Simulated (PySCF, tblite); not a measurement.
**C₅H₁₂BO₂P: geometry, infrared bands and NMR shifts**

Aim: predict the infrared bands and NMR shifts of C₅H₁₂BO₂P (`C=C[C@H](C)OB(P)OC`).

Programs: tblite 0.8.0 and PySCF 2.14.0, with density-fitted response routines of our own. Each step states its level of theory. These are calculated values for one molecule in the gas phase, unless marked as measured. Atoms count from 0, in the outputs and in this text.

### 1 Starting geometry

21 atoms, charge 0, multiplicity 1; geometry from: force field or distance geometry start.

Bonds of the start (Å): C0–C1 1.33, C1–C2 1.52, C2–C3 1.51, C2–O4 1.37, O4–B5 1.43, B5–P6 1.94, B5–O7 1.46, O7–C8 1.39, C0–H9 1.10, C0–H10 1.11, C1–H11 1.07, C2–H12 1.08, C3–H13 1.10, C3–H14 1.12, C3–H15 1.12, P6–H16 1.45, P6–H17 1.45, C8–H18 1.11, C8–H19 1.11, C8–H20 1.11.

### 2 Relaxing the molecule with GFN2-xTB

The job: settings as JSON, then the geometry in Å.

```
{"job": {"kind": "relax", "xc": "GFN2-xTB", "basis": "xTB"}, "charge": 0, "multiplicity": 1}
C     -3.087000     0.002500    -0.799100
C     -2.105000    -0.865100    -0.552500
C     -1.005000    -0.523300     0.434100
C     -1.716400    -0.121000     1.706000
O     -0.326900     0.526200    -0.138000
B      1.059100     0.304900    -0.420600
P      1.967900     1.591700    -1.547100
O      1.885500    -0.730700     0.203900
C      3.251200    -0.565500     0.009200
H     -3.105400     0.969300    -0.283900
H     -3.891800    -0.257000    -1.513600
H     -2.040600    -1.834500    -1.007200
H     -0.429400    -1.414500     0.630400
H     -2.250900     0.840600     1.637900
H     -1.035100    -0.174700     2.596100
H     -2.489200    -0.904100     1.914800
H      1.074400     2.724500    -1.702100
H      3.251100     2.000700    -1.014700
H      3.786900    -1.519000     0.170200
H      3.701100     0.191300     0.692300
H      3.496700    -0.225200    -1.016500
```

On the command line:

```bash
$ OMP_NUM_THREADS=1 python probes_run.py task.json out
```

The driver reads the jobs from task.json and runs them one after another.

What it wrote:

```text
step      E/eV     max force
  0    -780.81310    4.327
  1    -781.33174    1.699
  2    -781.58441    1.544
  3    -781.71860    1.164
  4    -781.86067    0.727
  5    -781.90802    0.631
  6    -781.94444    0.567
  7    -781.96943    0.387
  8    -781.98691    0.317
  9    -782.00334    0.310
 10    -782.01940    0.362
 11    -782.03741    0.409
 12    -782.05505    0.374
 13    -782.07270    0.413
 14    -782.09196    0.438
 15    -782.10931    0.280
 16    -782.12028    0.264
 17    -782.12705    0.192
 18    -782.13268    0.203
 19    -782.13888    0.205
 20    -782.14554    0.196
 21    -782.15165    0.178
 22    -782.15731    0.197
 23    -782.16321    0.205
 24    -782.16860    0.137
 25    -782.17225    0.111
 26    -782.17431    0.097
 27    -782.17568    0.072
 28    -782.17690    0.076
 29    -782.17798    0.069
 30    -782.17898    0.068
 31    -782.18004    0.065
 32    -782.18122    0.080
 33    -782.18246    0.074
 34    -782.18368    0.067
 35    -782.18492    0.079
 36    -782.18624    0.075
 37    -782.18763    0.084
 38    -782.18906    0.084
 39    -782.19066    0.097
 40    -782.19267    0.093
 41    -782.19515    0.123
 42    -782.19795    0.151
 43    -782.20081    0.136
 44    -782.20349    0.121
 45    -782.20578    0.102
 46    -782.20759    0.085
 47    -782.20894    0.071
 48    -782.20994    0.078
 49    -782.21062    0.054
 50    -782.21108    0.043
 51    -782.21144    0.043
 52    -782.21175    0.056
 53    -782.21209    0.050
 54    -782.21254    0.042
 55    -782.21319    0.080
 56    -782.21389    0.095
 57    -782.21495    0.092
 58    -782.21593    0.074
 59    -782.21667    0.056
 60    -782.21716    0.054
 61    -782.21754    0.043
 62    -782.21786    0.039
 63    -782.21817    0.035
 64    -782.21845    0.046
 65    -782.21871    0.047
 66    -782.21897    0.034
 67    -782.21922    0.031
 68    -782.21948    0.037
 69    -782.21981    0.042
 70    -782.22025    0.055
 71    -782.22080    0.056
 72    -782.22149    0.057
 73    -782.22233    0.069
 74    -782.22333    0.078
 75    -782.22451    0.092
 76    -782.22603    0.087
 77    -782.22743    0.134
 78    -782.22917    0.109
 79    -782.23096    0.127
 80    -782.23377    0.107
 81    -782.23575    0.123
 82    -782.23837    0.208
 83    -782.24209    0.149
 84    -782.24498    0.120
 85    -782.24809    0.128
 86    -782.25064    0.181
 87    -782.25389    0.136
 88    -782.25704    0.127
 89    -782.25881    0.119
 90    -782.26066    0.171
 91    -782.26218    0.126
 92    -782.26391    0.123
 93    -782.26508    0.120
 94    -782.26615    0.094
 95    -782.26707    0.111
 96    -782.26803    0.060
 97    -782.26950    0.065
 98    -782.27109    0.088
 99    -782.27331    0.119
100    -782.27550    0.136
101    -782.27714    0.144
102    -782.27833    0.097
103    -782.27969    0.082
104    -782.28082    0.111
105    -782.28168    0.105
106    -782.28279    0.066
107    -782.28344    0.068
108    -782.28389    0.057
109    -782.28423    0.069
110    -782.28473    0.053
111    -782.28554    0.043
112    -782.28614    0.059
113    -782.28658    0.051
114    -782.28704    0.053
115    -782.28764    0.071
116    -782.28843    0.077
117    -782.28936    0.069
118    -782.29038    0.065
119    -782.29131    0.051
120    -782.29197    0.049
121    -782.28836    0.273
122    -782.29255    0.043
123    -782.29277    0.035
124    -782.29313    0.044
125    -782.29327    0.037
126    -782.29335    0.022
127    -782.29346    0.019
128    -782.29351    0.018
129    -782.29357    0.015
130    -782.29360    0.015
131    -782.29363    0.011
132    -782.29366    0.012
133    -782.29368    0.009
```

Step by step: (not every step is listed)

| step | energy from step 0 (eV) | largest force (eV/Å) |
| --- | --- | --- |
| 0 | 0.0000 | 4.3268 |
| 1 | -0.5186 | 1.6988 |
| 2 | -0.7713 | 1.5437 |
| 3 | -0.9055 | 1.1641 |
| 4 | -1.0476 | 0.7268 |
| 5 | -1.0949 | 0.6310 |
| 6 | -1.1313 | 0.5671 |
| 7 | -1.1563 | 0.3874 |
| 8 | -1.1738 | 0.3168 |
| 20 | -1.3324 | 0.1957 |
| 32 | -1.3681 | 0.0795 |
| 44 | -1.3904 | 0.1206 |
| 56 | -1.4008 | 0.0949 |
| 68 | -1.4064 | 0.0373 |
| 80 | -1.4207 | 0.1073 |
| 92 | -1.4508 | 0.1231 |
| 104 | -1.4677 | 0.1107 |
| 116 | -1.4753 | 0.0771 |
| 128 | -1.4804 | 0.0182 |
| 129 | -1.4805 | 0.0149 |
| 130 | -1.4805 | 0.0152 |
| 131 | -1.4805 | 0.0114 |
| 132 | -1.4806 | 0.0117 |
| 133 | -1.4806 | 0.0094 |

Close pairs (by a distance rule), those that changed most:

| bond | before (Å) | after (Å) | change (Å) |
| --- | --- | --- | --- |
| B5–O7 | 1.465 | 1.350 | -0.115 |
| O4–B5 | 1.432 | 1.339 | -0.092 |
| P6–H16 | 1.451 | 1.378 | -0.073 |
| P6–H17 | 1.448 | 1.384 | -0.064 |
| C2–O4 | 1.374 | 1.422 | +0.047 |
| C3–H14 | 1.122 | 1.087 | -0.035 |
| C3–H15 | 1.120 | 1.087 | -0.033 |
| C0–H10 | 1.107 | 1.076 | -0.031 |

The end geometry stands in the next job.

### 3 Vibrational analysis with GFN2-xTB

The job: settings as JSON, then the geometry in Å.

```
{"job": {"kind": "ir", "xc": "GFN2-xTB", "basis": "xTB"}, "charge": 0, "multiplicity": 1}
C     -2.823129    -0.104402    -1.361524
C     -2.394364    -0.782650    -0.315196
C     -1.062157    -0.584404     0.353211
C     -1.248893    -0.160417     1.813250
O     -0.309415     0.404198    -0.337664
B      1.027260     0.407717    -0.422389
P      1.724842     1.843418    -1.524698
O      1.767419    -0.552234     0.171515
C      3.164992    -0.652318     0.067798
H     -2.211383     0.654335    -1.818306
H     -3.790251    -0.284097    -1.798378
H     -3.003524    -1.546651     0.148717
H     -0.502493    -1.531371     0.329604
H     -1.800720     0.775631     1.855177
H     -0.276187    -0.018760     2.277643
H     -1.797052    -0.924384     2.357781
H      0.584073     2.610741    -1.434772
H      2.354667     2.526041    -0.498524
H      3.413475    -1.633655    -0.341835
H      3.601237    -0.555709     1.065158
H      3.572682     0.125917    -0.587039
```

What it wrote:

```text
mode    cm-1     km/mol
  1      12.7      0.25
  2      68.3      0.14
  3      71.5      0.48
  4      87.8      0.34
  5     101.1      1.64
  6     140.6     11.83
  7     158.0      0.93
  8     171.9      4.06
  9     204.3      0.09
 10     229.6      1.59
 11     265.4      0.43
 12     352.8      5.76
 13     389.3     17.18
 14     432.1      3.69
 15     467.9     26.13
 16     511.6      5.18
 17     635.3      6.18
 18     676.1      2.01
 19     738.7     10.87
 20     764.1     19.15
 21     844.8      3.80
 22     897.3      9.11
 23     927.5      1.03
 24     999.4    111.84
 25    1013.0     65.30
 26    1019.5     17.39
 27    1061.4     25.83
 28    1092.0     12.56
 29    1127.2     20.93
 30    1134.4      3.18
 31    1138.2     11.98
 32    1148.8     20.68
 33    1203.3    193.75
 34    1270.6      3.20
 35    1289.0    307.09
 36    1293.0    158.02
 37    1310.7    179.48
 38    1388.4      4.24
 39    1395.4      0.94
 40    1412.5     22.42
 41    1461.5      2.60
 42    1471.4      5.56
 43    1477.3      2.93
 44    1490.0      2.36
 45    1717.0      7.49
 46    2317.6    118.21
 47    2427.8    117.77
 48    2859.9     39.01
 49    2918.2     40.49
 50    2957.5     25.25
 51    2971.6     26.86
 52    3040.7     25.33
 53    3042.4     13.07
 54    3043.8     23.94
 55    3061.5     50.51
 56    3110.0     16.43
 57    3139.5     41.77
```

The strongest bands and the atoms that carry them (share of the mass-weighted mode):

| cm⁻¹ | km/mol | atoms |
| --- | --- | --- |
| 999 | 111.8 | B5 32 %, C8 18 %, O7 15 % |
| 1013 | 65.3 | H11 17 %, H9 12 %, H10 12 %, H15 12 % |
| 1203 | 193.8 | O7 28 %, B5 25 %, O4 17 %, C8 11 % |
| 1289 | 307.1 | H12 27 %, B5 21 %, H11 19 % |
| 1293 | 158.0 | H12 24 %, C2 18 %, H11 15 %, B5 12 % |
| 1311 | 179.5 | H12 42 %, B5 26 % |
| 2318 | 118.2 | H17 80 %, H16 17 % |
| 2428 | 117.8 | H16 80 %, H17 17 % |

### 4 Nuclear shieldings: PBE0/pcSseg-1

Same as in step 3 but for these lines:

```diff
@@ -1,2 +1,2 @@
-{"job": {"kind": "ir", "xc": "GFN2-xTB", "basis": "xTB"}, "charge": 0, "multiplicity": 1}
+{"job": {"kind": "nmr", "xc": "PBE0", "basis": "pcSseg-1"}, "charge": 0, "multiplicity": 1}
 C     -2.823129    -0.104402    -1.361524
```

Level: GIAO PBE0/pcSseg-1 NMR shielding, non-relativistic, gas phase.

What it wrote:

```text
coarse grid: 17752 points
cycle   1  E = -713.6438525366  dE =  1.097e+00  |g| = 8.006e-01  |ddm| = 3.914e+00
cycle   2  E = -713.5265048080  dE =  1.173e-01  |g| = 1.143e+00  |ddm| = 1.468e+00
cycle   3  E = -713.7655032169  dE = -2.390e-01  |g| = 1.057e-01  |ddm| = 9.465e-01
cycle   4  E = -713.7675840789  dE = -2.081e-03  |g| = 3.841e-02  |ddm| = 1.041e-01
cycle   5  E = -713.7678881998  dE = -3.041e-04  |g| = 1.222e-02  |ddm| = 3.327e-02
cycle   6  E = -713.7679135250  dE = -2.533e-05  |g| = 4.928e-03  |ddm| = 1.209e-02
cycle   7  E = -713.7679181178  dE = -4.593e-06  |g| = 6.552e-04  |ddm| = 3.601e-03
final grid: 166056 points
cycle   8  E = -713.8420770996  dE = -4.664e-05  |g| = 1.253e-02  |ddm| = 3.336e-02
cycle   9  E = -713.8420553510  dE =  2.175e-05  |g| = 1.690e-02  |ddm| = 1.799e-02
cycle  10  E = -713.8421078766  dE = -5.253e-05  |g| = 1.682e-03  |ddm| = 1.055e-02
cycle  11  E = -713.8421085148  dE = -6.382e-07  |g| = 1.934e-04  |ddm| = 1.570e-03
cycle  12  E = -713.8421085188  dE = -4.057e-09  |g| = 1.443e-04  |ddm| = 2.390e-04
cycle  13  E = -713.8421085233  dE = -4.468e-09  |g| = 2.747e-05  |ddm| = 1.264e-04
cycle  14  E = -713.8421085235  dE = -1.626e-10  |g| = 7.048e-06  |ddm| = 2.850e-05
converged SCF energy = -713.8421085235

GIAO shielding tensors (ppm)
atom      isotropic    diamagn.    paramagn.     s11        s22        s33       span
  0 C       67.959     254.451    -186.492    -45.520     72.774    176.624    222.144
  1 C       39.057     258.996    -219.940    -82.377     54.236    145.310    227.687
  2 C      113.290     243.367    -130.077     85.847    109.241    144.783     58.936
  3 C      161.038     250.354     -89.316    142.909    155.731    184.475     41.566
  4 O      169.833     401.813    -231.980     62.955    175.248    271.298    208.343
  5 B       69.243     201.729    -132.486     56.547     69.559     81.623     25.076
  6 P      592.138     969.628    -377.489    516.054    619.338    641.024    124.970
  7 O      207.573     402.950    -195.377      8.619    279.146    334.954    326.335
  8 C      128.787     242.071    -113.283    101.826    102.923    181.613     79.786
  9 H       25.799      33.772      -7.973     23.092     23.897     30.410      7.318
 10 H       26.234      27.626      -1.392     23.904     25.261     29.537      5.633
 11 H       25.642      30.813      -5.171     23.913     24.740     28.273      4.359
 12 H       26.564      33.854      -7.290     22.444     27.744     29.505      7.061
 13 H       30.534      31.618      -1.084     27.646     28.837     35.120      7.475
 14 H       30.260      32.934      -2.674     25.608     30.301     34.870      9.262
 15 H       30.595      30.820      -0.226     26.617     27.870     37.296     10.679
 16 H       30.392      33.062      -2.670     24.751     28.756     37.669     12.918
 17 H       30.281      31.901      -1.620     25.620     28.007     37.217     11.597
 18 H       27.710      28.012      -0.302     23.541     25.310     34.279     10.737
 19 H       27.719      28.192      -0.472     23.777     25.388     33.993     10.216
 20 H       27.869      28.401      -0.532     22.923     28.546     32.138      9.215
```

It took 88 s on 1 thread of Arm Neoverse N1, shared host; peak memory 0.97 GiB.

The references, computed at this level on geometries of the same kind, shield at (ppm): 1H TMS 31.72, 13C TMS 186.9, 17O H2O 336.1, 31P H3PO4 318.4, 11B BF3·OEt2 100.1. Their shielding less the atom's gives the shift. The references are single molecules in the gas phase, so shifts against H2O, NH3, PH3, H3PO4 or CFCl3 are not on the usual liquid scales and can be off by tens of ppm. Atoms listed in one row are averaged.

| atoms | environment | σ (ppm) | δ (ppm) | δ scaled to CDCl3 |
| --- | --- | --- | --- | --- |
| C1 | alkene CH | 39.1 | 147.9 | 142.4 |
| C0 | terminal =CH2 carbon | 68.0 | 119.0 | 114.2 |
| C2 | allylic sp3 CH bonded to O | 113.3 | 73.6 | 70.0 |
| C8 | methyl carbon bonded to O | 128.8 | 58.1 | 54.8 |
| C3 | methyl carbon | 161.0 | 25.9 | 23.4 |
| H11 | hydrogen on an alkene CH | 25.64 | 6.07 | 5.83 |
| H9 | hydrogen on a terminal =CH2 carbon | 25.80 | 5.92 | 5.68 |
| H10 | hydrogen on a terminal =CH2 carbon | 26.23 | 5.48 | 5.27 |
| H12 | hydrogen on an allylic sp3 CH bonded to O | 26.56 | 5.15 | 4.96 |
| H18, H19, H20 | hydrogen on a methyl carbon bonded to O | 27.77 | 3.95 | 3.83 |
| H16, H17 | hydrogen on a phosphorus bonded to B | 30.34 | 1.38 | – |
| H13, H14, H15 | hydrogen on a methyl carbon | 30.46 | 1.25 | 1.29 |
| O4 | oxygen bonded to C, B | 169.8 | 166.2 | – |
| O7 | oxygen bonded to C, B | 207.6 | 128.5 | – |
| B5 | boron bonded to 2 O, P | 69.2 | 30.8 | – |
| P6 | phosphorus bonded to B, 2 H | 592.1 | -273.8 | – |

The scaled column applies a straight-line fit of computed shieldings to shifts measured in CDCl3 (root-mean-square error 0.16 ppm for H, 1.9 ppm for C).

The run also stored atomic charges by several schemes (e):

| atoms | Mulliken | IAO | Hirshfeld | ESP fit |
| --- | --- | --- | --- | --- |
| C0 | -0.11 | -0.32 | -0.11 | -0.47 |
| C1 | -0.23 | -0.15 | -0.05 | -0.15 |
| C2 | 0.06 | 0.09 | 0.06 | 0.45 |
| C3 | -0.23 | -0.42 | -0.12 | -0.67 |
| O4 | -0.50 | -0.39 | -0.15 | -0.49 |
| B5 | 0.47 | 0.32 | 0.19 | 0.64 |
| P6 | -0.20 | -0.01 | -0.03 | -0.47 |
| O7 | -0.51 | -0.40 | -0.17 | -0.29 |
| C8 | -0.02 | -0.19 | -0.03 | -0.29 |

Mayer bond orders: C0–C1 2.00, C1–C2 1.01, C2–C3 1.04, C2–O4 0.82, O4–B5 1.20, B5–P6 1.02, B5–O7 1.15, O7–C8 0.89.

### 5 Outcome

```
                                                              quantity                                         value
                             strongest single infrared mode (GFN2-xTB)                         1289 cm⁻¹, 307 km/mol
                                          zero-point energy (GFN2-xTB)                                102.9 kcal/mol
                                13C shifts against TMS (PBE0/pcSseg-1)            147.9, 119.0, 73.6, 58.1, 25.9 ppm
1H shifts against TMS (PBE0/pcSseg-1, means over atoms taken as alike)  6.07, 5.92, 5.48, 5.15, 3.95, 1.38, 1.25 ppm
                                17O shifts against H2O (PBE0/pcSseg-1)                              166.2, 128.5 ppm
                           11B shifts against BF3·OEt2 (PBE0/pcSseg-1)                                      30.8 ppm
                              31P shifts against H3PO4 (PBE0/pcSseg-1)                                    -273.8 ppm
```

**Reading.** Over 133 steps the energy fell by 1.481 eV; of the close pairs, B5–O7 changed most, 1.465 to 1.350 Å. All 57 modes are real, so the xTB geometry is a minimum. The strongest single mode, at 1289 cm⁻¹, has its largest shares on H12, B5 and H11 (the list is cut at 3 atoms). Unscaled tight-binding wavenumbers are off by several per cent, some by more. Its intensities can rank the bands wrongly. The most deshielded carbon is C1 (alkene CH), at 147.9 ppm: an sp2 carbon of a C=C bond. The most deshielded hydrogen is H11 (hydrogen on an alkene CH), at 6.07 ppm: a vinylic proton, deshielded by the sp2 carbon and the C=C anisotropy. At PBE0/pcSseg-1: The largest span, 326 ppm, is at O7, where the paramagnetic term is -195 ppm.
